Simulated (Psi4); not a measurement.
# BNH3OF (SMILES NB(O)F), step by step

Aim: a structure relaxation (M06-2X/6-31G*), then the harmonic vibrations of BNH3OF. 

The calculation is run with Psi4 1.11.

### 1 The molecule

The species is BNH3OF (7 atoms), meant as a singlet with charge 0. SMILES: `NB(O)F`. All atoms were displaced at random from a relaxed shape. The run starts from this shape.

Bond lengths: N1–B2 1.424 Å, B2–O3 1.353 Å, B2–F4 1.352 Å, N1–H5 0.899 Å, N1–H6 0.944 Å, O3–H7 1.022 Å. Angles: N1–B2–O3 123.8°, N1–B2–F4 121.8°, O3–B2–F4 114.5°, B2–N1–H5 114.3°, B2–N1–H6 127.1°, B2–O3–H7 115.0°, H5–N1–H6 118.6°.

### 2 A geometry optimisation at M06-2X/6-31G(d) (density fitting, Cartesian functions) (run 1)

bfh3no_ase.py reads:

```python
import numpy as np
from ase.calculators.psi4 import Psi4
from ase import Atoms
from ase.optimize import BFGS

atoms = Atoms(['N', 'B', 'O', 'F', 'H', 'H', 'H'], positions=[
    [-0.542954, 0.786313, -0.013266],
    [0.005578, -0.496112, -0.301079],
    [1.092729, -1.005767, 0.321566],
    [-0.542782, -1.312991, -1.228669],
    [-1.251760, 1.007112, -0.520273],
    [-0.232848, 1.408704, 0.625536],
    [1.446854, -0.445687, 1.099219],
])
calc = Psi4(atoms=atoms, method='m06-2x', basis='6-31G*', memory='1600MB', num_threads=1, charge=0, multiplicity=1, label='bfh3no')
atoms.calc = calc

opt = BFGS(atoms)
done = opt.run(fmax=0.01, steps=40)
print('converged:', done)
for s, p in zip(atoms.symbols, atoms.positions):
    print(f'{s:2s} {p[0]:12.6f} {p[1]:12.6f} {p[2]:12.6f}')
```

On the command line:

```sh
$ python bfh3no_ase.py
```

bfh3no.dat:

```text
[...]
  Running in c1 symmetry.
[...]
  Nuclear repulsion =  114.362986954038632
[...]
  Multiplicity = 1
[...]
  Nalpha       = 16
  Nbeta        = 16
[...]
    Number of basis functions: 66
[...]
   @DF-RKS iter   1:  -256.31852405348297   -4.88378e-01   1.09978e-02 DIIS/ADIIS
[...]
   @DF-RKS iter  11:  -256.52440927221573   -6.13909e-12   6.20463e-09 DIIS
[...]
    Orbital Energies [Eh]
    ---------------------
    Doubly Occupied:
       1A    -25.223301     2A    -19.642172     3A    -14.746677
       4A     -7.105834     5A     -1.314547     6A     -1.136147
       7A     -0.964681     8A     -0.649001     9A     -0.605428
      10A     -0.577417    11A     -0.540988    12A     -0.519377
      13A     -0.472533    14A     -0.436489    15A     -0.419189
      16A     -0.336906
[...]
  @DF-RKS Final Energy:  -256.52440927221573
   => Energetics <=
    Nuclear Repulsion Energy =            114.3629869540386323
    One-Electron Energy =                -579.9652567886159886
    Two-Electron Energy =                 224.0712692987488879
    DFT Exchange-Correlation Energy =     -14.9934087363873179
    Empirical Dispersion Energy =           0.0000000000000000
    VV10 Nonlocal Energy =                  0.0000000000000000
    Total Energy =                       -256.5244092722157347
[...]
 Multipole Moments:
 ------------------------------------------------------------------------------------
     Multipole            Electronic (a.u.)      Nuclear  (a.u.)        Total (a.u.)
 ------------------------------------------------------------------------------------
 L = 1.  Multiply by 2.5417464519 to convert [e a0] to [Debye]
 Dipole X            :         -0.4077747            0.3783765           -0.0293982
 Dipole Y            :         -2.8428241            4.1018677            1.2590435
 Dipole Z            :         -2.0663646            2.7877940            0.7214294
 Magnitude           :                                                    1.4513839
[...]
  -Total Gradient:
     Atom            X                  Y                   Z
    ------   -----------------  -----------------  -----------------
       1        0.000083312153    -0.000043590747     0.000153257081
       2        0.000054818620    -0.000007828502    -0.000033492716
       3       -0.000017449648    -0.000010875589     0.000075182522
       4        0.000026216334     0.000078629503    -0.000047690957
       5        0.000011659772    -0.000061040327     0.000166638310
       6        0.000026321093     0.000109220509    -0.000140884858
       7       -0.000037886577     0.000003782237     0.000002575194
[...]
```

Standard output:

```text
Step     Time          Energy          fmax
BFGS:    0 hh:mm:ss    -6979.772920        7.466268
BFGS:    1 hh:mm:ss    -6980.044590        6.579917
BFGS:    2 hh:mm:ss    -6980.335985        1.512466
BFGS:    3 hh:mm:ss    -6980.360736        0.913772
BFGS:    4 hh:mm:ss    -6980.372988        0.345417
BFGS:    5 hh:mm:ss    -6980.378794        0.266135
BFGS:    6 hh:mm:ss    -6980.380757        0.129089
BFGS:    7 hh:mm:ss    -6980.381211        0.097054
BFGS:    8 hh:mm:ss    -6980.382187        0.124910
BFGS:    9 hh:mm:ss    -6980.383177        0.171007
BFGS:   10 hh:mm:ss    -6980.383990        0.112587
BFGS:   11 hh:mm:ss    -6980.384347        0.036465
BFGS:   12 hh:mm:ss    -6980.384472        0.025839
BFGS:   13 hh:mm:ss    -6980.384539        0.023131
BFGS:   14 hh:mm:ss    -6980.384602        0.019545
BFGS:   15 hh:mm:ss    -6980.384647        0.016152
BFGS:   16 hh:mm:ss    -6980.384682        0.018014
BFGS:   17 hh:mm:ss    -6980.384711        0.020710
BFGS:   18 hh:mm:ss    -6980.384730        0.017376
BFGS:   19 hh:mm:ss    -6980.384732        0.013093
BFGS:   20 hh:mm:ss    -6980.384725        0.009266
converged: True
N     -0.544353     0.748709    -0.032508
B      0.025830    -0.519239    -0.280964
O      1.105176    -1.036990     0.377886
F     -0.522120    -1.286187    -1.230301
H     -1.345785     1.063289    -0.557198
H     -0.209070     1.416818     0.642424
H      1.456979    -0.450538     1.056387
```

Run time: 1.9 min. Hardware: 1 thread of AMD EPYC 9R45 (Zen 5), shared host; peak memory 1.3 GiB.

Steps, from the record of the run:

```
step  energy from the first frame kept (eV)  largest force (eV/Å)
   0                                 0.0000                7.4663
   1                                -0.2717                6.5799
   2                                -0.5631                1.5125
   3                                -0.5878                0.9138
   4                                -0.6001                0.3454
   5                                -0.6059                0.2661
   6                                -0.6078                0.1291
   7                                -0.6083                0.0971
   8                                -0.6093                0.1249
   9                                -0.6103                0.1710
  10                                -0.6111                0.1126
  11                                -0.6114                0.0365
  12                                -0.6116                0.0258
  13                                -0.6116                0.0231
  14                                -0.6117                0.0195
  15                                -0.6117                0.0161
  16                                -0.6118                0.0180
  17                                -0.6118                0.0207
  18                                -0.6118                0.0174
  19                                -0.6118                0.0131
  20                                -0.6118                0.0093
```

After the run. Bond lengths: N1–B2 1.412 Å, B2–O3 1.366 Å, B2–F4 1.338 Å, N1–H5 1.008 Å, N1–H6 1.007 Å, O3–H7 0.963 Å. Angles: N1–B2–O3 125.0°, N1–B2–F4 118.3°, O3–B2–F4 116.6°, B2–N1–H5 120.6°, B2–N1–H6 125.4°, B2–O3–H7 113.4°, H5–N1–H6 114.0°.

### 3 Vibrational wavenumbers at M06-2X/6-31G(d) (density fitting, Cartesian functions) (run 2)

bfh3no.sdf reads:

```

     RDKit          3D

  7  6  0  0  0  0  0  0  0  0999 V2000
   -0.5560    0.7600   -0.0445 N   0  0  0  0  0  0  0  0  0  0  0  0
    0.0142   -0.5080   -0.2930 B   0  0  0  0  0  0  0  0  0  0  0  0
    1.0935   -1.0257    0.3659 O   0  0  0  0  0  0  0  0  0  0  0  0
   -0.5338   -1.2749   -1.2423 F   0  0  0  0  0  0  0  0  0  0  0  0
   -1.3574    1.0746   -0.5692 H   0  0  0  0  0  0  0  0  0  0  0  0
   -0.2207    1.4281    0.6304 H   0  0  0  0  0  0  0  0  0  0  0  0
    1.4453   -0.4392    1.0444 H   0  0  0  0  0  0  0  0  0  0  0  0
  2  1  1  0
  3  2  1  0
  4  2  1  0
  5  1  1  0
  6  1  1  0
  7  3  1  0
M  END
$$$$
```

bfh3no_ase.py reads:

```python
import numpy as np
from ase.calculators.psi4 import Psi4
from ase.io import read
from ase.vibrations import Vibrations

a = read('bfh3no.sdf')
calc = Psi4(atoms=a, method='m06-2x', basis='6-31G*', memory='1600MB', num_threads=1, charge=0, multiplicity=1, label='calc')
a.calc = calc

vib = Vibrations(a, delta=0.01)
vib.run()
vib.summary()
```

On the command line:

```sh
$ python bfh3no_ase.py
```

calc.dat:

```text
[...]
  Running in c1 symmetry.
[...]
  Nuclear repulsion =  114.320281175799551
[...]
  Multiplicity = 1
[...]
  Nalpha       = 16
  Nbeta        = 16
[...]
    Number of basis functions: 66
[...]
   @DF-RKS iter   1:  -256.31823880533506   -4.92355e-01   1.09942e-02 ADIIS/DIIS
[...]
   @DF-RKS iter  11:  -256.52435809140104   -6.42331e-12   6.28372e-09 DIIS
[...]
    Orbital Energies [Eh]
    ---------------------
    Doubly Occupied:
       1A    -25.223294     2A    -19.642698     3A    -14.746531
       4A     -7.105742     5A     -1.314535     6A     -1.134500
       7A     -0.964519     8A     -0.648043     9A     -0.605075
      10A     -0.577212    11A     -0.540798    12A     -0.519333
      13A     -0.472338    14A     -0.436066    15A     -0.418923
      16A     -0.336740
[...]
  @DF-RKS Final Energy:  -256.52435809140104
   => Energetics <=
    Nuclear Repulsion Energy =            114.3202811757995505
    One-Electron Energy =                -579.8896786308566789
    Two-Electron Energy =                 224.0370275507260089
    DFT Exchange-Correlation Energy =     -14.9919881870699339
    Empirical Dispersion Energy =           0.0000000000000000
    VV10 Nonlocal Energy =                  0.0000000000000000
    Total Energy =                       -256.5243580914010408
[...]
 Multipole Moments:
 ------------------------------------------------------------------------------------
     Multipole            Electronic (a.u.)      Nuclear  (a.u.)        Total (a.u.)
 ------------------------------------------------------------------------------------
 L = 1.  Multiply by 2.5417464519 to convert [e a0] to [Debye]
 Dipole X            :         -0.4076761            0.3784208           -0.0292553
 Dipole Y            :         -2.8449321            4.1019840            1.2570519
 Dipole Z            :         -2.0702126            2.7970439            0.7268313
 Magnitude           :                                                    1.4523495
[...]
  -Total Gradient:
     Atom            X                  Y                   Z
    ------   -----------------  -----------------  -----------------
       1        0.000150470661     0.000000969319     0.000194740092
       2        0.000018177944    -0.000357286372    -0.000310687030
       3       -0.002742937687    -0.003791360282    -0.004946739762
       4       -0.000050052472     0.000121322712     0.000000916471
       5        0.000033836362    -0.000069329086     0.000161749593
       6       -0.000002709021     0.000105379700    -0.000132186574
       7        0.002739564418     0.004085939190     0.005208409423
[...]
```

Standard output:

```text
---------------------
  #    meV     cm^-1
---------------------
  0    5.9i     47.7i
  1    2.1i     17.3i
  2    1.5i     12.3i
  3    0.5i      4.1i
  4    1.1       8.6
  5    2.2      17.8
  6   37.4     301.4
  7   47.8     385.2
  8   51.0     411.2
  9   59.7     481.2
 10   68.0     548.4
 11   81.6     658.0
 12  109.3     881.7
 13  110.5     891.6
 14  125.2    1009.6
 15  180.8    1457.9
 16  185.1    1492.7
 17  207.1    1670.5
 18  453.0    3653.9
 19  465.1    3751.2
 20  482.0    3887.9
---------------------
Zero-point energy: 1.333 eV
```

It took 3.9 min on 1 thread of AMD EPYC 9R45 (Zen 5), shared host; peak memory 1.8 GiB.

### 4 Results

```
                                     quantity          value
run 1, M06-2X/6-31G*: total energy at the end  -256.52441 Eh
          run 1, M06-2X/6-31G*: dipole moment         3.69 D
            run 1, M06-2X/6-31G*: HOMO energy       -9.17 eV
            run 1, M06-2X/6-31G*: LUMO energy        2.79 eV
          run 1, M06-2X/6-31G*: HOMO–LUMO gap       11.96 eV
```

What this shows: The optimisation (run 1, M06-2X/6-31G*) took 20 steps and changed the energy by -0.612 eV.
